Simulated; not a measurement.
# BH5OSiTe, SMILES [SiH3]OB[TeH]: energies of removing a hydrogen

With the Python package of the program (0.2.0).

Typed at the interpreter:
```pycon
>>> import dft as az
>>> BASIS_SET = "def2-SVP"
>>> LEVEL = "mp2"
>>> def energy(molecule, charge=0, unpaired=0):
...     calc = molecule.calculation().basis(gaussian=BASIS_SET).correlation(LEVEL)
...     if charge:
...         calc = calc.charge(charge)
...     if unpaired:
...         calc = calc.spin("collinear", total=unpaired)
...     return calc.run(threads=1).report["free_energy_ev"]
...
>>> def without(molecule, index):
...     rest = az.Crystal.molecule()
...     for i, site in enumerate(molecule.cartesian_sites):
...         if i != index:
...             rest = rest.atom(site.symbol, site.position_ang)
...     return rest
...
>>> geometry_ang = [
...     ("Si", (0.4683, 0.77, -1.2425)),
...     ("O", (-0.63, -0.4296, -0.6862)),
...     ("B", (-0.0692, -0.8933, 0.5545)),
...     ("Te", (-0.6422, -0.0451, 2.4985)),
...     ("H", (-0.0984, 1.3295, -2.5443)),
...     ("H", (0.4761, 1.9341, -0.2827)),
...     ("H", (1.798, 0.2797, -1.4789)),
...     ("H", (0.7715, -1.775, 0.5538)),
...     ("H", (-1.9855, -1.2165, 2.6106)),
... ]
>>> system = az.Crystal.molecule()
>>> for symbol, xyz in geometry_ang:
...     system = system.atom(symbol, xyz)
...
>>> whole = energy(system, 0)
>>> hydrogen = energy(az.Crystal.molecule().atom("H", (0, 0, 0)), 0, 1)
>>> print(f"E(molecule) = {whole:.5f} eV, E(H) = {hydrogen:.5f} eV")
E(molecule) = -17925.27082 eV, E(H) = -13.58606 eV
>>> for index in [6, 7, 8]:
...     radical = energy(without(system, index), 0, 1)
...     print(f"H{index}: homolysis {23.060548 * (radical + hydrogen - whole):.1f} kcal/mol")
...
H6: homolysis 90.1 kcal/mol
H7: homolysis 98.0 kcal/mol
H8: homolysis 50.1 kcal/mol
```

What to keep in mind:
- Total energies depend on the basis set; only differences at equal settings carry meaning.
- The geometry is a force-field or estimated start, not a minimum of this method, and the basis set is short of its limit. All parts are taken at fixed geometry, without zero-point energy.
- def2 sets replace the cores of elements past krypton by effective core potentials.
- The spin-orbit lowering of heavy atoms is left out.
- Run time: 13 s on 1 thread of Arm Neoverse V1 (shared host), peak memory 0.31 GiB.
